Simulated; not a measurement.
# ZnAs2C (II-IV-V2 ordering on zincblende lattice): Wannier functions and tight-binding models, part 4 of 4

Where do the localised orbitals of ZnAs2C (II-IV-V2 ordering on zincblende lattice) sit, how far are they spread, and how do the settings change that? Plan: PBE, anion s p, 6×6×4; PBE, anion s p, 4×4×2; PBE, anion p, 6×6×4; PBE, metal d and anion p, 6×6×4; PBE, metal d and anion p, disentangled, 6×6×4; PBE, metal d, 6×6×4; r2SCAN, anion s p, 6×6×4; r2SCAN, metal d and anion p, disentangled, 6×6×4; r2SCAN, metal d, 6×6×4 (level, trial orbitals, Wannier mesh).

Plane waves, PAW. Earlier steps stand in the parts before.

## (8) r2SCAN, anion s p, 6×6×4

Contents of input.yaml:

```yaml
crystal:
  lattice:
    - [3.5114676356, 0.0, 0.0]
    - [0.0, 3.5114676356, 0.0]
    - [0.0, 0.0, 5.5342151136]
  atoms:
    - { symbol: Zn, position: [0.0, 0.0, 0.0] }
    - { symbol: As, position: [0.0, 0.5, 0.2956720436] }
    - { symbol: C, position: [0.5, 0.5, 0.5] }
    - { symbol: As, position: [0.5, 0.0, 0.7043279564] }
kpoints:
  mp_grid: { grid: [6, 6, 4] }
  band_path:
    path:
      - [[0.0, 0.0, 0.0], [0.0, 0.5, 0.0], [0.5, 0.5, -1.488343402642e-34], [0.0, 0.0, 0.0], [2.401235035027e-51, 0.0, 0.5], [2.401235035027e-51, 0.5, 0.5], [0.5, 0.5, 0.5], [2.401235035027e-51, 0.0, 0.5]]
      - [[0.0, 0.5, 0.0], [2.401235035027e-51, 0.5, 0.5]]
      - [[0.5, 0.5, -1.488343402642e-34], [0.5, 0.5, 0.5]]
    npoints: 10
hamiltonian:
  xc: r2scan
scf:
  occupations: { method: fermi_dirac, width: 0.02 }
  n_extra_bands: 6
output:
  forces: false
  stress: false
  eigenvalues: true
  wannier:
    kmesh: [6, 6, 4]
    projections:
      - { species: C, l: s, shell: 2 }
      - { species: C, l: p, shell: 2 }
      - { species: As, l: s, shell: 4 }
      - { species: As, l: p, shell: 4 }
    minimise: true
    write_hr: true
    conv_tol: 1.0e-08
    max_iter: 3000
```

Started as:

```
$ dft run input.yaml --threads 4 --pin off --max-ram 3686MiB --backend cpu --events-out ev --progress --plain --runs-dir out
```

Output, shortened:

```text
Warning: RAYON_NUM_THREADS=4 ignored (pool sized by the plan → 4); use --threads N
scf.n_extra_bands = 6 over 23 filled bands (N_el = 46.0): the run solves 29 bands
[...]
Pseudopotentials: kind: paw
Pseudopotential: Zn, paw, valence charge 12, recommended cutoff 500 eV (meta_gga), Zn.paw
Pseudopotential: As, paw, valence charge 15, recommended cutoff 500 eV (meta_gga), As.paw
Pseudopotential: C, paw, valence charge 4, recommended cutoff 500 eV (meta_gga), C.paw
Functional definition: r2SCAN
[...]
Crystal: 4 atoms, lattice volume = 68.239 Å³
[...]
Free energy (F): -13304.008595 eV
[...]
E sigma→0 (E₀):  -13304.007077 eV
Entropy (-TS):   -0.003037 eV (-0.759 meV/atom)
Fermi energy:    10.290523 eV
[...]
--- Band table (eV; the first three rows and the last of 30) ---
[...]
Wannier search: line search 1 of at most 3000: gauge-dependent spread (as the search counts it) 6.1702550 Å², largest recent change 2.4e0 Å² and fall left 1.5e-2 Å² against conv_tol 1.0e-8 Å², 0 stops escaped
WARN: <dir> 192 periodic images of 184 elements of H(R) lie 4.88e-4 to 1.95e-3 Å beyond their element's nearest image, near the 9.77e-4 Å window within which an element is shared among its images; whether they share it moves the interpolated H(k) by 2.7e-2 eV (Frobenius norm, root mean [...]
```

Run time: 15 s. Hardware: 4 threads of Arm Neoverse V1, shared host; peak memory 0.57 GiB.

wannier.win names the bands that the functions span: combinations of 11-30 (counted from 1; 23 are filled by count, though the bands overlap). Combinations are drawn from entangled bands, so such a model needn't follow any one band.

The head of wannier.spreads.toml:

```toml
omega_i_ang2 = 23.72207819174463
omega_d_ang2 = 0.10819347677082973
omega_od_ang2 = 3.190490696205939
omega_total_ang2 = 27.0207623647214
least_projectability = 0.633086642990921
b_vectors_match_mmn = true
n_iter = 40
converged = true
rejected_fitted_steps = 2
```

The functions (centres in Å, on-site energies from the highest level of the last filled band):

```csv
n,x,y,z,spread (Å²),on-site (eV),nearest atoms,distance (Å)
1,1.756,1.404,3.046,1.903,-4.934,C3,0.45
2,2.107,1.756,2.488,1.903,-4.934,C3,0.45
3,1.404,1.756,2.489,1.905,-4.932,C3,0.45
4,1.756,2.107,3.046,1.905,-4.932,C3,0.45
5,0.001,1.601,1.973,2.488,-4.137,As2,0.37
6,1.910,-0.001,3.561,2.488,-4.137,As4,0.37
7,-0.001,2.302,1.361,2.297,-4.741,As2,0.61
8,0.514,1.565,1.048,2.457,-2.911,As2,0.80
9,-0.514,1.564,1.048,2.460,-2.906,As2,0.80
10,1.948,0.514,4.486,2.460,-2.906,As4,0.80
11,1.210,0.001,4.173,2.297,-4.741,As4,0.61
12,1.946,-0.514,4.487,2.457,-2.911,As4,0.80
```

Along the path each interpolated band stays within 0.03, 0.03, 0.42, 0.26, 0.15, 0.06, 0.07, 0.16, 0.17, 1.85, 1.31, 0.30 eV of the nearest computed level, from the lowest band up.

Misses of an eV or more mean that the model does not follow those bands.

## (9) r2SCAN, metal d and anion p, disentangled, 6×6×4

Edit input.yaml of step 8 so:

```diff
@@ -22,3 +22,3 @@
   occupations: { method: fermi_dirac, width: 0.02 }
-  n_extra_bands: 6
+  n_extra_bands: 14
 output:
@@ -30,5 +30,4 @@
     projections:
-      - { species: C, l: s, shell: 2 }
+      - { species: Zn, l: d, shell: 3 }
       - { species: C, l: p, shell: 2 }
-      - { species: As, l: s, shell: 4 }
       - { species: As, l: p, shell: 4 }
@@ -38 +37,2 @@
     max_iter: 3000
+    disentanglement: { window: [0.41, 19.41], frozen_window: [4.41, 11.41] }
```

Started as:

```
$ dft run input.yaml --threads 4 --pin off --max-ram 3686MiB --backend cpu --events-out ev --progress --plain --runs-dir out
```

Output, shortened:

```text
Warning: RAYON_NUM_THREADS=4 ignored (pool sized by the plan → 4); use --threads N
scf.n_extra_bands = 14 over 23 filled bands (N_el = 46.0): the run solves 37 bands
[...]
Pseudopotentials: kind: paw
Pseudopotential: Zn, paw, valence charge 12, recommended cutoff 500 eV (meta_gga), Zn.paw
Pseudopotential: As, paw, valence charge 15, recommended cutoff 500 eV (meta_gga), As.paw
Pseudopotential: C, paw, valence charge 4, recommended cutoff 500 eV (meta_gga), C.paw
[...]
SCF converged after 8 iterations
Free energy (F): -13304.008595 eV
[...]
E sigma→0 (E₀):  -13304.007077 eV
Entropy (-TS):   -0.003037 eV (-0.759 meV/atom)
Fermi energy:    10.290525 eV
[...]
--- Band table (eV; the first three rows and the last of 30) ---
[...]
Wannier search: line search 1 of at most 3000: gauge-dependent spread (as the search counts it) 2.4235530 Å², largest recent change 1.1e0 Å² and fall left 2.3e-3 Å² against conv_tol 1.0e-8 Å², 0 stops escaped
```

It took 16 s on 4 threads of Arm Neoverse V1, shared host; peak memory 0.55 GiB.

The windows are typed on the program's own energy scale, on which the last band filled by count tops at 10.57 eV (the bands overlap, so it is not filled everywhere).

The head of wannier.spreads.toml:

```toml
omega_i_ang2 = 24.10039822652402
omega_d_ang2 = 0.23462878329045406
omega_od_ang2 = 2.175421835348004
omega_total_ang2 = 26.51044884516248
least_projectability = 0.22086074412654652
b_vectors_match_mmn = true
n_iter = 41
converged = true
rejected_fitted_steps = 1
dis_converged = true
dis_n_iter = 131
dis_n_moved = 0
dis_level_miss = 0.0058861356514083845
```

The functions (centres in Å, on-site energies from the highest level of the last filled band):

```csv
n,x,y,z,spread (Å²),on-site (eV),nearest atoms,distance (Å)
1,0.000,0.000,0.000,0.339,-8.241,Zn1,0.00
2,0.000,0.000,-0.047,0.760,-7.745,Zn1,0.05
3,0.000,0.000,0.047,0.761,-7.744,Zn1,0.05
4,0.000,0.000,0.000,0.637,-7.973,Zn1,0.00
5,0.000,0.000,0.000,0.334,-8.258,Zn1,0.00
6,1.756,1.829,2.807,2.159,-1.652,C3,0.08
7,1.756,1.756,2.687,2.157,-1.820,C3,0.08
8,1.756,1.682,2.808,2.159,-1.652,C3,0.08
9,0.000,1.756,1.508,2.977,-1.319,As2,0.13
10,0.000,1.756,1.262,3.003,0.705,As2,0.37
11,0.000,1.756,1.369,2.623,-3.199,As2,0.27
12,1.756,0.000,4.027,2.977,-1.332,As4,0.13
13,1.756,0.000,4.165,2.622,-3.202,As4,0.27
14,1.756,0.000,4.272,3.002,0.700,As4,0.37
```

Along the path each interpolated band stays within 0.01, 0.02, 0.03, 0.07, 0.51, 0.02, 0.03, 0.05, 0.04, 0.05, 0.13, 0.61 and so on, 0.89 at most for the rest, eV of the nearest computed level, from the lowest band up; bands outside the frozen window needn't match, and between the mesh's points a coarse mesh lets the others stray too.

The least projectability is 0.22: some state is hardly reached by the trial orbitals.

## (10) r2SCAN, metal d, 6×6×4

Edit input.yaml of step 9 so:

```diff
@@ -22,3 +22,3 @@
   occupations: { method: fermi_dirac, width: 0.02 }
-  n_extra_bands: 14
+  n_extra_bands: 6
 output:
@@ -29,6 +29,3 @@
     kmesh: [6, 6, 4]
-    projections:
-      - { species: Zn, l: d, shell: 3 }
-      - { species: C, l: p, shell: 2 }
-      - { species: As, l: p, shell: 4 }
+    projections: [{ species: Zn, l: d, shell: 3 }]
     minimise: true
@@ -37,2 +34 @@
     max_iter: 3000
-    disentanglement: { window: [0.41, 19.41], frozen_window: [4.41, 11.41] }
```

Started as:

```
$ dft run input.yaml --threads 4 --pin off --max-ram 3686MiB --backend cpu --events-out ev --progress --plain --runs-dir out
```

Output:

```text
Warning: RAYON_NUM_THREADS=4 ignored (pool sized by the plan → 4); use --threads N
scf.n_extra_bands = 6 over 23 filled bands (N_el = 46.0): the run solves 29 bands
Engine: dft, aarch64-unknown-linux-gnu
Pseudopotentials: kind: paw
Pseudopotential: Zn, paw, valence charge 12, recommended cutoff 500 eV (meta_gga), Zn.paw
Pseudopotential: As, paw, valence charge 15, recommended cutoff 500 eV (meta_gga), As.paw
Pseudopotential: C, paw, valence charge 4, recommended cutoff 500 eV (meta_gga), C.paw
Functional definition: r2SCAN
  parameter k0 = 0.174
  parameter k1 = 0.065
  parameter a1 = 4.9479
  exchange = r2scan_x(k0 = k0, k1 = k1, a1 = a1)
  correlation = r2scan_c
Crystal: 4 atoms, lattice volume = 68.239 Å³
Basis set: ecut = 500 eV, 1741 PW (Γ), exchange–correlation on 108×108×180 points (64 copies of the dense FFT grid, shifted against one another)
Bands: 29, of which v1, the nominal top of the filled ones, is band 23 counted from 1 (22 counted from 0)
Symmetry: 8 space group operations
Space group: P-4m2 (ITA 115), of the structure as read, at distance tolerance 4.1e-5 Å
k-points: 30 of 144 (time reversal used)
Non-local potential: Zn, projectors of the file, l = 0: 2, l = 1: 2, l = 2: 3, l = 3: 1
Non-local potential: As, projectors of the file, l = 0: 2, l = 1: 2, l = 2: 3, l = 3: 1
Non-local potential: C, projectors of the file, l = 0: 2, l = 1: 2, l = 2: 1
PAW form: soft (Blöchl's): semilocal exchange-correlation on the pseudo side does not see the compensation charge
PAW frozen core: Zn, regenerated for the run's functional (the file was generated under x = pbe(κ = 0.804, μ = 0.2195149727645171), c = pbe(β = 0.06672455060314922))
PAW frozen core: As, regenerated for the run's functional (the file was generated under x = pbe(κ = 0.804, μ = 0.2195149727645171), c = pbe(β = 0.06672455060314922))
PAW frozen core: C, regenerated for the run's functional (the file was generated under x = pbe(κ = 0.804, μ = 0.2195149727645171), c = pbe(β = 0.06672455060314922))
PAW one-centre angular grid: Zn, 590 points (default); XC on 261 of its mesh's 2673 points in the sphere
PAW one-centre angular grid: As, 590 points (default); XC on 160 Gauss nodes
PAW one-centre angular grid: C, 302 points (default); XC on 239 of its mesh's 2573 points in the sphere
Initial density: superposition of atomic densities (neutral atoms: chi_scale 0, normalization atom), corrected by the library's trained network
Initial wavefunctions: pseudopotential atomic-orbital guess
Functional: x = r2scan, c = r2scan; τ floored in thin density (d = 2e-4 eV/Å³)
SCF iter   1: F=—  HF=-13304.004152 eV  |F-HF|=—  |Δ(HF+E_count)|=         —  Δρ=1.28e-2  dr2=8.61e-2  dr2_τ=3.86e-2  ethr=1.77e-3  ⟨swp⟩=6.0  Hψ=3770  notcnv=0
preconditioner: auto → LDOS  [metal: Δε(μ)=0.017 eV  Ē_g=11.448 eV  σ=0.020 eV  W_gap=0.20  n_scr=20 (ndim 8)  ℏωp=22.9 eV  f_vac=0.017  D(μ)=2.85/eV (n_scr^D=20)  β→1.0]
SCF iter   2: F=—  HF=-13304.055684 eV  |F-HF|=—  |Δ(HF+E_count)|=   5.15e-2  Δρ=1.48e-2  dr2=8.45e-2  dr2_τ=1.75e-3  ethr=1.87e-4  ⟨swp⟩=2.9  Hψ=2032  notcnv=0  defer=38
SCF iter   3: F=—  HF=-13304.009229 eV  |F-HF|=—  |Δ(HF+E_count)|=   4.65e-2  Δρ=1.75e-3  dr2=2.25e-3  dr2_τ=1.32e-4  ethr=1.84e-4  ⟨swp⟩=2.0  Hψ=1355  notcnv=0  defer=38
SCF iter   4: F=—  HF=-13304.008531 eV  |F-HF|=—  |Δ(HF+E_count)|=   6.98e-4  Δρ=5.50e-4  dr2=2.57e-4  dr2_τ=1.37e-5  ethr=4.89e-6  ⟨swp⟩=2.0  Hψ=1878  notcnv=0  defer=38
SCF iter   5: F=—  HF=-13304.008587 eV  |F-HF|=—  |Δ(HF+E_count)|=   5.62e-5  Δρ=1.99e-4  dr2=3.53e-5  dr2_τ=7.86e-7  ethr=5.59e-7  ⟨swp⟩=3.0  Hψ=1546  notcnv=0  defer=38
SCF iter   6: F=—  HF=-13304.008594 eV  |F-HF|=—  |Δ(HF+E_count)|=   7.28e-6  Δρ=5.34e-5  dr2=2.45e-6  dr2_τ=5.46e-8  ethr=7.68e-8  ⟨swp⟩=2.0  Hψ=1154  notcnv=0  defer=38
SCF iter   7: F=—  HF=-13304.008595 eV  |F-HF|=—  |Δ(HF+E_count)|=   1.17e-6  Δρ=9.95e-6  dr2=1.62e-7  dr2_τ=1.55e-9  ethr=5.33e-9  ⟨swp⟩=2.0  Hψ=1525  notcnv=0  defer=38
SCF iter   8: F=-13304.008595 eV  HF=-13304.008595 eV  |F-HF|=3.19e-9  |Δ(HF+E_count)|=   4.80e-8  Δρ=3.74e-6  dr2=8.35e-9  dr2_τ=1.71e-10  ethr=2.17e-10  ⟨swp⟩=7.1  Hψ=2570  notcnv=0
SCF 1 converged in 8 iterations: F = -13304.008595 eV  dr2 = 8.35e-9
NSCF: frozen V_eff on 93 k-points
NSCF: frozen V_eff on 33 k-points
the Wannier pass solved 33 of the 144 points of its mesh, and has the states at the others by symmetry: states obtained by the crystal's operations at points that were solved too leave a residual of 3.29e-11 eV (read by the count's bands and the next), within 6.67e-6 eV
SCF converged after 8 iterations
Free energy (F): -13304.008595 eV
Harris-Foulkes:  -13304.008595 eV  (|F-HF|=3.19e-9)
Internal energy: -13304.005558 eV  (E = F + TS)
E sigma→0 (E₀):  -13304.007077 eV
Entropy (-TS):   -0.003037 eV (-0.759 meV/atom)
Fermi energy:    10.290523 eV
--- Per-component energies (eV) ---
  E_band       = -469.329241
  E_kinetic    = 420.153007
  E_local      = -5283.955762  (includes V_loc(G=0)·N_el)
  E_nonlocal   = -698.524055
  E_hartree    = 2667.307393
  E_xc         = -319.018175
  E_vxc        = -287.193375  (∫ρ·V_xc dr)
  E_paw        = -5641.964893  (= ΣΔE_a)
  E_vpaw       = 30.102283  (= ΣTr[D̂ρ^β])
  E_aug_tail   = -0.000062  (compensation charges beyond the density's cutoff)
  E_vtau       = 15.472153  (kinetic-family band-sum trace: ∫τ·v_τ [+ j·A + Jᵃ·Aᵃ] dr)
  E_ewald      = -4444.880804
  E_core_change = -3.122208  (= ΣΔE_core)
  E_smearing   = -0.003037  (= −TS)
  E_closure    = -0.000000  (closes the sum)
  Σ components = -13304.008595   (vs F -13304.008595, Δ=0.00e0)
--- Band table (eV; the first three rows and the last of 30) ---
  k-point 0: bands = ["-27.0549", "-27.0536", "-27.0417", "-27.0417", "-26.9939", "-26.9895", "-26.9466", "-26.9466", "-26.9358", "-26.9354", "-6.3713", "-2.0701", "0.7325", "2.0540", "2.0591", "2.0591", "2.1508", "2.2843", "5.1255", "5.1255", "8.8178", "8.9126", "10.4106", "10.9077", "10.9077", "13.5394", "13.5394", "14.0618", "14.9416"]
  k-point 1: bands = ["-27.0547", "-27.0537", "-27.0417", "-27.0417", "-26.9938", "-26.9896", "-26.9467", "-26.9467", "-26.9357", "-26.9355", "-6.2808", "-2.6008", "1.2417", "2.0402", "2.0402", "2.1105", "2.2844", "2.5883", "5.2372", "5.2372", "7.0277", "9.8325", "10.2908", "10.2908", "10.4107", "14.4662", "14.4740", "14.4740", "15.6185"]
  k-point 2: bands = ["-27.0546", "-27.0538", "-27.0417", "-27.0417", "-26.9937", "-26.9897", "-26.9467", "-26.9467", "-26.9357", "-26.9355", "-6.1785", "-3.0210", "1.4460", "2.0219", "2.0219", "2.1181", "2.2844", "3.7307", "5.3574", "5.3574", "5.4937", "9.8297", "9.8297", "10.1600", "10.2914", "15.2179", "15.3871", "15.3871", "16.0501"]
  k-point 29: bands = ["-27.0524", "-27.0435", "-27.0435", "-27.0361", "-26.9956", "-26.9956", "-26.9525", "-26.9444", "-26.9290", "-26.9290", "-2.7065", "-1.8618", "-1.8618", "1.9267", "2.1064", "2.2544", "2.2544", "2.2623", "4.3386", "5.1731", "5.2163", "5.3741", "5.3741", "13.4383", "13.9968", "14.3435", "14.3435", "15.5736", "15.5736"]
Wannier search: line search 1 of at most 3000: gauge-dependent spread (as the search counts it) 0.2077745 Å², largest recent change 3.6e-2 Å² and fall left 1.5e-5 Å² against conv_tol 1.0e-8 Å², 0 stops escaped
```

It took 11 s on 4 threads of Arm Neoverse V1, shared host; peak memory 0.51 GiB.

wannier.win names the bands that the functions span: combinations of 11-18 (counted from 1; 23 are filled by count, though the bands overlap). Combinations are drawn from entangled bands, so such a model needn't follow any one band.

The head of wannier.spreads.toml:

```toml
omega_i_ang2 = 6.710924815359789
omega_d_ang2 = 0.0431602484189706
omega_od_ang2 = 0.16458526338775156
omega_total_ang2 = 6.918670327166511
least_projectability = 0.593222624314591
b_vectors_match_mmn = true
n_iter = 8
converged = true
rejected_fitted_steps = 0
```

The functions (centres in Å, on-site energies from the highest level of the last filled band):

```csv
n,x,y,z,spread (Å²),on-site (eV),nearest atoms,distance (Å)
1,0.000,0.000,0.000,0.999,-8.425,Zn1,0.00
2,0.000,0.000,-0.127,1.673,-8.429,Zn1,0.13
3,0.000,0.000,0.127,1.673,-8.429,Zn1,0.13
4,0.000,0.000,0.000,1.950,-8.462,Zn1,0.00
5,0.000,0.000,0.000,0.625,-8.400,Zn1,0.00
```

Along the path each interpolated band stays within 0.34, 0.04, 0.04, 0.05, 0.26 eV of the nearest computed level, from the lowest band up.

## (11) Comparison

```csv
run,functions,total spread (Å²),invariant part (Å²),mean spread (Å²),largest miss of a band (eV),time
"PBE, anion s p, 6×6×4",12,27.140,23.839,2.262,1.77,7.4 s
"PBE, anion s p, 4×4×2",12,22.280,19.014,1.857,1.71,5.2 s
"PBE, anion p, 6×6×4",9,29.658,27.444,3.295,1.29,7.1 s
"PBE, metal d and anion p, 6×6×4",14,27.860,24.185,1.990,2.08,7.8 s
"PBE, metal d and anion p, disentangled, 6×6×4",14,26.736,24.321,1.910,0.94,12 s
"PBE, metal d, 6×6×4",5,6.823,6.631,1.365,0.28,4.9 s
"r2SCAN, anion s p, 6×6×4",12,27.021,23.722,2.252,1.85,15 s
"r2SCAN, metal d and anion p, disentangled, 6×6×4",14,26.510,24.100,1.894,0.89,16 s
"r2SCAN, metal d, 6×6×4",5,6.919,6.711,1.384,0.34,11 s
```

## (12) Summary of results

What follows sums up all 4 parts.

| quantity | value |
| --- | --- |
| total spread, PBE, anion s p, 6×6×4 | 27.14 Å² over 12 functions |
| total spread, PBE, anion s p, 4×4×2 | 22.28 Å² over 12 functions |
| total spread, PBE, anion p, 6×6×4 | 29.66 Å² over 9 functions |
| total spread, PBE, metal d and anion p, 6×6×4 | 27.86 Å² over 14 functions |
| total spread, PBE, metal d and anion p, disentangled, 6×6×4 | 26.74 Å² over 14 functions |
| total spread, PBE, metal d, 6×6×4 | 6.82 Å² over 5 functions |
| total spread, r2SCAN, anion s p, 6×6×4 | 27.02 Å² over 12 functions |
| total spread, r2SCAN, metal d and anion p, disentangled, 6×6×4 | 26.51 Å² over 14 functions |
| total spread, r2SCAN, metal d, 6×6×4 | 6.92 Å² over 5 functions |
| centres of the first set | 0.37 to 0.80 Å from the nearest atom |

In words: With PBE, anion s p, 6×6×4 the 12 functions move off the atoms, with a mean spread of 2.26 Å²; 88 % of the total is gauge invariant. The total spread goes from 22.28 Å² on 4×4×2 to 27.14 Å² on 6×6×4: finite differences in k understate it on coarse meshes, while the largest miss of a band goes from 1.71 to 1.77 eV. On one set and mesh the functional gives 27.14 (PBE), 27.02 (r2SCAN) Å². The disentangled models miss some band by up to 0.9 eV, which may lie outside their frozen windows.
